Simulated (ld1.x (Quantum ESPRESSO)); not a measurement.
# Se: generating and testing an ultrasoft potential

Task: generate the file, and judge it by its errors in other configurations, its logarithmic derivatives, its ghosts and its cutoff.

Program: ld1.x (Quantum ESPRESSO) 7.5. Reference atom: PBEsol, scalar-relativistic, spherical and spin-unpolarised. All values are calculated.

## 1. The design

Typed settings, in words:

```
element                 : selenium (Se, Z = 34)
type                    : ultrasoft
frozen core             : [Ar]
valence charge          : 16
reference configuration : 3d10 4s2 4p4
partial waves           : 4s (bound): rcut 1.55, rcutus 1.85 bohr; 4s channel at -0.9 Ry: rcut 1.55, rcutus 1.85 bohr; 4p (bound): rcut 1.40, rcutus 1.80 bohr; 4p channel at 1.4 Ry: rcut 1.40, rcutus 1.80 bohr; 3d (bound): rcut 0.80, rcutus 1.00 bohr; 3d channel at -2.2 Ry: rcut 0.80, rcutus 1.00 bohr
local potential         : all-electron potential smoothed inside 0.75 bohr (lloc = -2)
core correction         : not asked for
augmentation charge     : PSQ, radius 0.85 bohr
```

An earlier all-electron run gives the scale for the radii.

All-electron outer shells of the reference configuration (PBEsol, scalar-relativistic, ld1.x):

```csv
shell,level (eV),outermost node (bohr),outermost maximum (bohr)
3s,-213.09,0.24,0.50
3p,-152.76,0.21,0.50
3d,-53.12,–,0.45
4s,-17.29,0.70,1.51
4p,-6.51,0.74,1.80
```

## 2. The generation run

Se.in reads:

```
 &input
   title='Se', zed=34., rel=1, dft='PBESOL', iswitch=3,
   config='[Ar] 3d10 4s2 4p4',
   nld=3, rlderiv=2.00, eminld=-6.0, emaxld=5.0, deld=0.02
 /
 &inputp
   pseudotype=3, tm=.true., lloc=-2, rcloc=0.75,
   nlcc=.false.,
   which_augfun='PSQ', rmatch_augfun=0.85,
   file_pseudopw='Se.UPF', file_wfcaegen='ae.wfc', file_wfcncgen='nc.wfc', file_beta='beta', file_chi='chi', file_wfcusgen='us.wfc'
 /
6
4S  1  0   2.00   0.00  1.55  1.85  0.0
4S  1  0   0.00  -0.90  1.55  1.85  0.0
4P  2  1   4.00   0.00  1.40  1.80  0.0
4P  2  1   0.00   1.40  1.40  1.80  0.0
3D  3  2  10.00   0.00  0.80  1.00  0.0
3D  3  2   0.00  -2.20  0.80  1.00  0.0
 &test
   configts(1)='3d10 4s2 4p4'
 /
```

Run with:

```
$ ld1.x < Se.in > Se.out
```

The output, Se.out (without the banner and most projector matrices):

```text
     Program LD1 v.7.5
     --------------------------- All-electron run ----------------------------

     Se
     scalar relativistic calculation

     atomic number is 34.00
     dft =PBESOL   lsd =0 sic =0 latt =0  beta=0.20 tr2=1.0E-14
     Exchange-correlation= PBESOL
                           (   1   4  10   8   0   0   0)
     mesh =1211 r(mesh) =  99.34906 a.u. xmin = -7.00 dx = 0.01250
     1 Ry =  13.60569312 eV, c = 137.03599908

     n l     nl                  e(Ry)          e(Ha)          e(eV)
     1 0     1S 1( 2.00)      -918.3905      -459.1953    -12495.3394
     2 0     2S 1( 2.00)      -118.0358       -59.0179     -1605.9587
     2 1     2P 1( 6.00)      -103.8487       -51.9243     -1412.9329
     3 0     3S 1( 2.00)       -15.6618        -7.8309      -213.0903
     3 1     3P 1( 6.00)       -11.2273        -5.6137      -152.7552
     3 2     3D 1(10.00)        -3.9042        -1.9521       -53.1197
     4 0     4S 1( 2.00)        -1.2709        -0.6355       -17.2916
     4 1     4P 1( 4.00)        -0.4785        -0.2392        -6.5101

     final scf error:  7.0E-15 reached in  37 iterations

     Etot =   -4856.606378 Ry,   -2428.303189 Ha,  -66077.495998 eV

     Ekin =    4955.356302 Ry,    2477.678151 Ha,   67421.057163 eV
     Encl =  -11711.959396 Ry,   -5855.979698 Ha, -159349.325415 eV
     Eh   =    2072.227662 Ry,    1036.113831 Ha,   28194.093646 eV
     Exc  =    -172.230946 Ry,     -86.115473 Ha,   -2343.321391 eV

     normalization and overlap integrals

     s(1S/1S) =  1.000000  <r> =   0.0441  <r2> =    0.0026  r(max) =   0.0287
     s(2S/2S) =  1.000000  <r> =   0.1961  <r2> =    0.0453  r(max) =   0.1651
     s(2P/2P) =  1.000000  <r> =   0.1712  <r2> =    0.0359  r(max) =   0.1318
     s(3S/3S) =  1.000000  <r> =   0.5745  <r2> =    0.3801  r(max) =   0.5021
     s(3P/3P) =  1.000000  <r> =   0.5899  <r2> =    0.4084  r(max) =   0.5021
     s(3D/3D) =  1.000000  <r> =   0.6308  <r2> =    0.4982  r(max) =   0.4544
     s(4S/4S) =  1.000000  <r> =   1.7946  <r2> =    3.7050  r(max) =   1.5085
     s(4P/4P) =  1.000000  <r> =   2.2971  <r2> =    6.2421  r(max) =   1.7970

     ------------------------ End of All-electron run ------------------------

     --------------------- Generating US pseudopotential ---------------------

      Generating local potential from pseudized AE potential:
      Matching radius rcloc =   0.7500
      Enforcing V''(0)=0 (lloc=-2)

      Local pseudo, rcloc= 0.759 Estimated cut-off energy=    53.96 Ry
      Wfc-us  4S rcutus= 1.866  Estimated cut-off energy=    13.71 Ry
      Wfc-us  4S rcutus= 1.866  Estimated cut-off energy=    14.53 Ry
      Wfc-us  4P rcutus= 1.820  Estimated cut-off energy=    22.63 Ry
      Wfc-us  4P rcutus= 1.820  Estimated cut-off energy=    26.75 Ry
      Wfc-us  3D rcutus= 0.999  Estimated cut-off energy=   118.44 Ry
      Wfc-us  3D rcutus= 0.999  Estimated cut-off energy=   145.51 Ry

     Q pseudized with Bessel functions
     Expected ecutrho=     583.5749 due to l1=  2   l2=  2

     ------------------- End of pseudopotential generation -------------------

     [... the all-electron block is printed once more ...]


     Computing logarithmic derivative in   1.99852
     Computing logarithmic derivative in   1.99852
     Computing the partial wave expansion
     R is outside the sphere for l=    0 j= 0.00
     R is outside the sphere for l=    0 j= 0.00
     R is outside the sphere for l=    1 j= 0.00
     R is outside the sphere for l=    1 j= 0.00
     R is outside the sphere for l=    2 j= 0.00
     R is outside the sphere for l=    2 j= 0.00

     ---------------------- Testing the pseudopotential ----------------------

     Se
     scalar relativistic calculation

     atomic number is 34.00   valence charge is 16.00
     dft =PBESOL   lsd =0 sic =0 latt =0  beta=0.20 tr2=1.0E-14
     mesh =1211 r(mesh) =  99.34906 xmin = -7.00 dx = 0.01250

     n l     nl             e AE (Ry)        e PS (Ry)    De AE-PS (Ry)
     3 2     3D   1(10.00)       -3.90422       -3.90424        0.00002
     1 0     4S   1( 2.00)       -1.27091       -1.27091        0.00000
     2 1     4P   1( 4.00)       -0.47848       -0.47849        0.00000

     eps = 1.4E-16  iter =  6

     Etot =   -4856.606378 Ry,   -2428.303189 Ha,  -66077.495998 eV
     Etotps =  -264.916688 Ry,    -132.458344 Ha,   -3604.375160 eV

     Ekin =     104.803684 Ry,      52.401842 Ha,    1425.926767 eV
     Encl =    -661.582979 Ry,    -330.791490 Ha,   -9001.294991 eV
     Ehrt =     230.186930 Ry,     115.093465 Ha,    3131.852726 eV
     Ecxc =     -28.180610 Ry,     -14.090305 Ha,    -383.416736 eV
     Epseu=      89.856288 Ry,      44.928144 Ha,    1222.557074 eV

     ---------------------- End of pseudopotential test ----------------------
```

Wall time 1.9 s (1 thread of Neoverse-V1, shared host). (Generation and the later configuration tests together.)

All-electron and pseudo partial waves u(r) = r·R(r), from the program's wave files:

```
r (bohr)    4p AE   4p PS   3d AE   3d PS
   0.093   0.1889  0.0066  0.1859  0.0103
   0.185   0.0589  0.0257  0.6339  0.0752
   0.278  -0.1648  0.0569  1.0098  0.2229
   0.370  -0.2920  0.0980  1.2042  0.4353
   0.463  -0.3052  0.1480  1.2498  0.6662
   0.555  -0.2381  0.2036  1.2008  0.8491
   0.648  -0.1261  0.2636  1.1018  0.9425
   0.740   0.0016  0.3245  0.9838  0.9356
   0.833   0.1311  0.3852  0.8609  0.8547
   0.925   0.2503  0.4427  0.7449  0.7450
   1.018   0.3569  0.4967  0.6376  0.6376
   1.110   0.4471  0.5447  0.5432  0.5432
   1.203   0.5226  0.5872  0.4597  0.4597
   1.295   0.5827  0.6229  0.3885  0.3885
   1.388   0.6298  0.6525  0.3268  0.3268
   1.480   0.6643  0.6756  0.2749  0.2749
   1.573   0.6885  0.6929  0.2303  0.2303
   1.665   0.7033  0.7044  0.1931  0.1931
   1.758   0.7102  0.7103  0.1614  0.1614
   1.850   0.7105  0.7105  0.1350  0.1350
   1.943   0.7052  0.7052  0.1126  0.1126
   2.035   0.6956  0.6956  0.0940  0.0940
   2.128   0.6821  0.6821  0.0783  0.0783
   2.220   0.6660  0.6660  0.0653  0.0653
   2.313   0.6474  0.6474  0.0544  0.0544
   2.405   0.6273  0.6273  0.0453  0.0453
```

## 3. Testing the new file in other configurations

Se.test.in reads:

```
 &input
   title='Se', zed=34., rel=1, dft='PBESOL', iswitch=2,
   config='[Ar] 3d10 4s2 4p4'
 /
 &test
   file_pseudo='Se.UPF', nconf=8,
   configts(1)='3d10 4s2 4p4',
   configts(2)='3d10 4s2 4p3',
   configts(3)='3d10 4s2 4p2',
   configts(4)='3d10 4s2 4p1',
   configts(5)='3d9 4s2 4p4',
   configts(6)='3d9 4s2 4p5',
   configts(7)='3d10 4s1 4p5',
   configts(8)='3d10 4s0 4p6'
 /
```

Run with:

```
$ ld1.x < Se.test.in > Se.test.out
```

Se.test.out, the pseudopotential blocks:

```text
     ---------------------- Testing the pseudopotential ----------------------

     Se
     scalar relativistic calculation

     atomic number is 34.00   valence charge is 16.00
     dft =PBESOL   lsd =0 sic =0 latt =0  beta=0.20 tr2=1.0E-14
     mesh =1211 r(mesh) =  99.34906 xmin = -7.00 dx = 0.01250

     n l     nl             e AE (Ry)        e PS (Ry)    De AE-PS (Ry)
     3 2     3D   1(10.00)       -3.90422       -3.90424        0.00002
     1 0     4S   1( 2.00)       -1.27091       -1.27091        0.00000
     2 1     4P   1( 4.00)       -0.47848       -0.47849        0.00000

     eps = 2.0E-15  iter =  7

     Etot =   -4856.606378 Ry,   -2428.303189 Ha,  -66077.495998 eV
     Etotps =  -264.916687 Ry,    -132.458343 Ha,   -3604.375140 eV

     Ekin =     104.803686 Ry,      52.401843 Ha,    1425.926785 eV
     Encl =    -661.582979 Ry,    -330.791489 Ha,   -9001.294985 eV
     Ehrt =     230.186929 Ry,     115.093465 Ha,    3131.852718 eV
     Ecxc =     -28.180610 Ry,     -14.090305 Ha,    -383.416736 eV
     Epseu=      89.856288 Ry,      44.928144 Ha,    1222.557077 eV

     ---------------------- End of pseudopotential test ----------------------

     ---------------------- Testing the pseudopotential ----------------------

     Se
     [...]
     n l     nl             e AE (Ry)        e PS (Ry)    De AE-PS (Ry)
     3 2     3D   1(10.00)       -4.67523       -4.67583        0.00060
     1 0     4S   1( 2.00)       -1.97535       -1.97542        0.00007
     2 1     4P   1( 3.00)       -1.13318       -1.13326        0.00007

     eps = 5.0E-15  iter = 14

     Etot =   -4855.808946 Ry,   -2427.904473 Ha,  -66066.646386 eV
     Etotps =  -264.119098 Ry,    -132.059549 Ha,   -3593.523389 eV
     dEtot_ae =       0.797432 Ry
     dEtot_ps =       0.797589 Ry,   Delta E=      -0.000157 Ry

     [...]
     ---------------------- End of pseudopotential test ----------------------

     ---------------------- Testing the pseudopotential ----------------------

     Se
     [...]
     n l     nl             e AE (Ry)        e PS (Ry)    De AE-PS (Ry)
     3 2     3D   1(10.00)       -5.57281       -5.57513        0.00233
     1 0     4S   1( 2.00)       -2.76859       -2.76879        0.00020
     2 1     4P   1( 2.00)       -1.87353       -1.87377        0.00024

     eps = 6.4E-15  iter = 11

     Etot =   -4854.311980 Ry,   -2427.155990 Ha,  -66046.279128 eV
     Etotps =  -262.621747 Ry,    -131.310874 Ha,   -3573.150903 eV
     dEtot_ae =       2.294398 Ry
     dEtot_ps =       2.294939 Ry,   Delta E=      -0.000541 Ry

     [...]
     ---------------------- End of pseudopotential test ----------------------

     ---------------------- Testing the pseudopotential ----------------------

     Se
     [...]
     n l     nl             e AE (Ry)        e PS (Ry)    De AE-PS (Ry)
     3 2     3D   1(10.00)       -6.57481       -6.58065        0.00583  !
     1 0     4S   1( 2.00)       -3.62854       -3.62884        0.00030
     2 1     4P   1( 1.00)       -2.67908       -2.67951        0.00043

     eps = 3.3E-15  iter = 12

     Etot =   -4852.040763 Ry,   -2426.020381 Ha,  -66015.377641 eV
     Etotps =  -260.349825 Ry,    -130.174912 Ha,   -3542.239822 eV
     dEtot_ae =       4.565615 Ry
     dEtot_ps =       4.566862 Ry,   Delta E=      -0.001247 Ry

     [...]
     ---------------------- End of pseudopotential test ----------------------

     ---------------------- Testing the pseudopotential ----------------------

     Se
     [...]
     n l     nl             e AE (Ry)        e PS (Ry)    De AE-PS (Ry)
     3 2     3D   1( 9.00)       -5.56116       -5.56804        0.00688  !
     1 0     4S   1( 2.00)       -2.17689       -2.17468       -0.00221
     2 1     4P   1( 4.00)       -1.26855       -1.27142        0.00288

     eps = 5.3E-15  iter = 15

     Etot =   -4851.896025 Ry,   -2425.948012 Ha,  -66013.408376 eV
     Etotps =  -260.199882 Ry,    -130.099941 Ha,   -3540.199742 eV
     dEtot_ae =       4.710353 Ry
     dEtot_ps =       4.716805 Ry,   Delta E=      -0.006451 Ry

     [...]
     ---------------------- End of pseudopotential test ----------------------

     ---------------------- Testing the pseudopotential ----------------------

     Se
     [...]
     n l     nl             e AE (Ry)        e PS (Ry)    De AE-PS (Ry)
     3 2     3D   1( 9.00)       -4.75091       -4.75265        0.00174
     1 0     4S   1( 2.00)       -1.43493       -1.43159       -0.00334
     2 1     4P   1( 5.00)       -0.57243       -0.57367        0.00124

     eps = 2.0E-15  iter = 18

     Etot =   -4852.808566 Ry,   -2426.404283 Ha,  -66025.824135 eV
     Etotps =  -261.114594 Ry,    -130.557297 Ha,   -3552.645038 eV
     dEtot_ae =       3.797812 Ry
     dEtot_ps =       3.802092 Ry,   Delta E=      -0.004281 Ry

     [...]
     ---------------------- End of pseudopotential test ----------------------

     ---------------------- Testing the pseudopotential ----------------------

     Se
     [...]
     n l     nl             e AE (Ry)        e PS (Ry)    De AE-PS (Ry)
     3 2     3D   1(10.00)       -4.02104       -4.02304        0.00200
     1 0     4S   1( 1.00)       -1.33172       -1.33147       -0.00024
     2 1     4P   1( 5.00)       -0.52374       -0.52373       -0.00001

     eps = 4.7E-15  iter = 10

     Etot =   -4855.806121 Ry,   -2427.903061 Ha,  -66066.607952 eV
     Etotps =  -264.116487 Ry,    -132.058244 Ha,   -3593.487877 eV
     dEtot_ae =       0.800257 Ry
     dEtot_ps =       0.800199 Ry,   Delta E=       0.000058 Ry

     [...]
     ---------------------- End of pseudopotential test ----------------------

     ---------------------- Testing the pseudopotential ----------------------

     Se
     [...]
     n l     nl             e AE (Ry)        e PS (Ry)    De AE-PS (Ry)
     3 2     3D   1(10.00)       -4.13259       -4.13607        0.00348
     1 0     4S   1( 0.00)       -1.38847       -1.38789       -0.00057
     2 1     4P   1( 6.00)       -0.56610       -0.56605       -0.00004

     eps = 9.7E-15  iter = 13

     Etot =   -4854.990904 Ry,   -2427.495452 Ha,  -66055.516356 eV
     Etotps =  -263.301604 Ry,    -131.650802 Ha,   -3582.400817 eV
     dEtot_ae =       1.615474 Ry
     dEtot_ps =       1.615083 Ry,   Delta E=       0.000391 Ry

     [...]
     ---------------------- End of pseudopotential test ----------------------
```

The tests as a table, with energies relative to 3d10 4s2 4p4.

```tsv
valence configuration	charge	ΔE all-electron (eV)	error AE − PS (meV)
3d10 4s2 4p3	+1	10.850	-2.1
3d10 4s2 4p2	+2	31.217	-7.4
3d10 4s2 4p1	+3	62.118	-17
3d9 4s2 4p4	+1	64.088	-88
3d9 4s2 4p5	0	51.672	-58
3d10 4s1 4p5	0	10.888	+0.8
3d10 4s0 4p6	0	21.980	+5.3
```

## 4. Scattering by logarithmic derivatives

Taken from the files of the generation run. The phase is arctan(r·u′/u) with u = r·R, unwrapped, with energies in Ry. A pole is an energy at which the radial function vanishes at the test radius. The pseudo phase is shifted by a multiple of π to meet the all-electron one at the reference energy. Levels narrower than the energy grid can be missing from the poles. The last column is the largest difference on the grid between −1 and +1 Ry.

| channel | radius (bohr) | reference (Ry) | poles AE | poles PS | window around the reference with phases within 0.05 rad (Ry) | largest difference near zero (rad) |
| --- | --- | --- | --- | --- | --- | --- |
| s | 2.00 | -1.27 | 0.90 | 0.90 | the whole range | 0.000 |
| p | 2.00 | -0.48 | 2.52 | 2.52 | the whole range | 0.000 |
| d | 2.00 | -3.90 | -3.86 | -3.86 | the whole range | 0.000 |

Phases (rad) along the scan:

```
E (Ry)    s AE    s PS    d AE    d PS
 -6.00   1.317   1.318   1.362   1.362
 -5.48   1.298   1.298   1.350   1.350
 -4.96   1.272   1.272   1.334   1.334
 -4.44   1.239   1.239   1.302   1.302
 -3.92   1.192   1.192  -1.057  -1.057
 -3.40   1.119   1.119  -1.793  -1.793
 -2.88   0.995   0.995  -1.830  -1.830
 -2.36   0.738   0.737  -1.860  -1.860
 -1.84   0.108   0.107  -1.893  -1.893
 -1.32  -0.773  -0.773  -1.935  -1.935
 -0.80  -1.203  -1.203  -1.992  -1.993
 -0.28  -1.389  -1.389  -2.077  -2.077
  0.24  -1.491  -1.491  -2.216  -2.216
  0.76  -1.556  -1.556  -2.473  -2.473
  1.28  -1.605  -1.605  -2.980  -2.981
  1.80  -1.645  -1.646  -3.678  -3.678
  2.32  -1.682  -1.683  -4.138  -4.138
  2.84  -1.718  -1.719  -4.371  -4.371
  3.36  -1.757  -1.758  -4.501  -4.501
  3.88  -1.802  -1.804  -4.583  -4.583
  4.40  -1.859  -1.862  -4.641  -4.641
  4.92  -1.937  -1.943  -4.686  -4.686
```

## 5. Cutoff and ghost test in a Bessel basis

This step uses the generator's waves and projectors in a separate script. Basis: spherical Bessel functions vanishing at 20 bohr, q² up to the cutoff; potential fixed at the reference.

All-electron valence levels (Ry): 4s -1.2709, 4p -0.4785, 3d -3.9042. The lowest levels of each channel (Ry) by cutoff; the last column sums, over occupied levels, occupation times the distance from the level at 400 Ry. A positive value at high cutoff is not a bound level.

```
cutoff (Ry)      s #1     s #2     p #1     d #1    f #1  Σ f·Δε (mRy)
          8   -1.2708  -0.0290  -0.4675   0.0658  0.1161       39744.4
         21   -1.2709  -0.0290  -0.4783  -0.1911  0.1161       37131.9
         50  -11.0954  -1.2709  -0.4785  -3.0796  0.1161        8246.8
         90  -11.6770  -1.2709  -0.4785  -3.8860  0.1161         182.7
        160  -11.6851  -1.2709  -0.4785  -3.9035  0.1161           7.3
        180  -11.6861  -1.2709  -0.4785  -3.9040  0.1161           2.6
        260  -11.6870  -1.2709  -0.4785  -3.9042  0.1161           0.6
        350  -11.6870  -1.2709  -0.4785  -3.9042  0.1161           0.1
        400  -11.6870  -1.2709  -0.4785  -3.9042  0.1161           0.0
```

The sum stays within 10 mRy from 160 Ry and within 1 mRy from 260 Ry. The sum leaves out empty levels, which can need more. Ghost test: ghost state, bound below the all-electron valence or empty levels of the same l: s at -159.0 eV.

## 6. Summary of results

| quantity | value |
| --- | --- |
| cutoffs for 10 and 1 mRy, occupied levels | 160 Ry and 260 Ry |
| bound ghosts | s at -159.01 eV |
| largest test error (AE − PS) | -88 meV, for 3d9 4s2 4p4 |
| largest phase difference near zero energy, channels read | 0.000 rad |
| lowest eigenvalue of the overlap (Bessel basis) | 0.158 (s) |
| density cutoff estimated by the generator | 584 Ry |

In words: It has a bound ghost (s), a state that the atom doesn't have, and that rules the file out. By total energies transferability is fair: the largest error is 88 meV on 64.1 eV, for 3d9 4s2 4p4. That test lies far up in energy; among those under 40 eV, nearer to bonding, the largest error is 7.4 meV. By its cutoff, 160 Ry for the looser tolerance, it is very hard. The slowest occupied level is 3d: taken alone it needs 160 Ry to come within 1 mRy, against 15 Ry for 4p. Near zero energy the phases of the channels with partial waves agree within 0.001 rad. These are tests on the free atom; a crystal test is still owed.
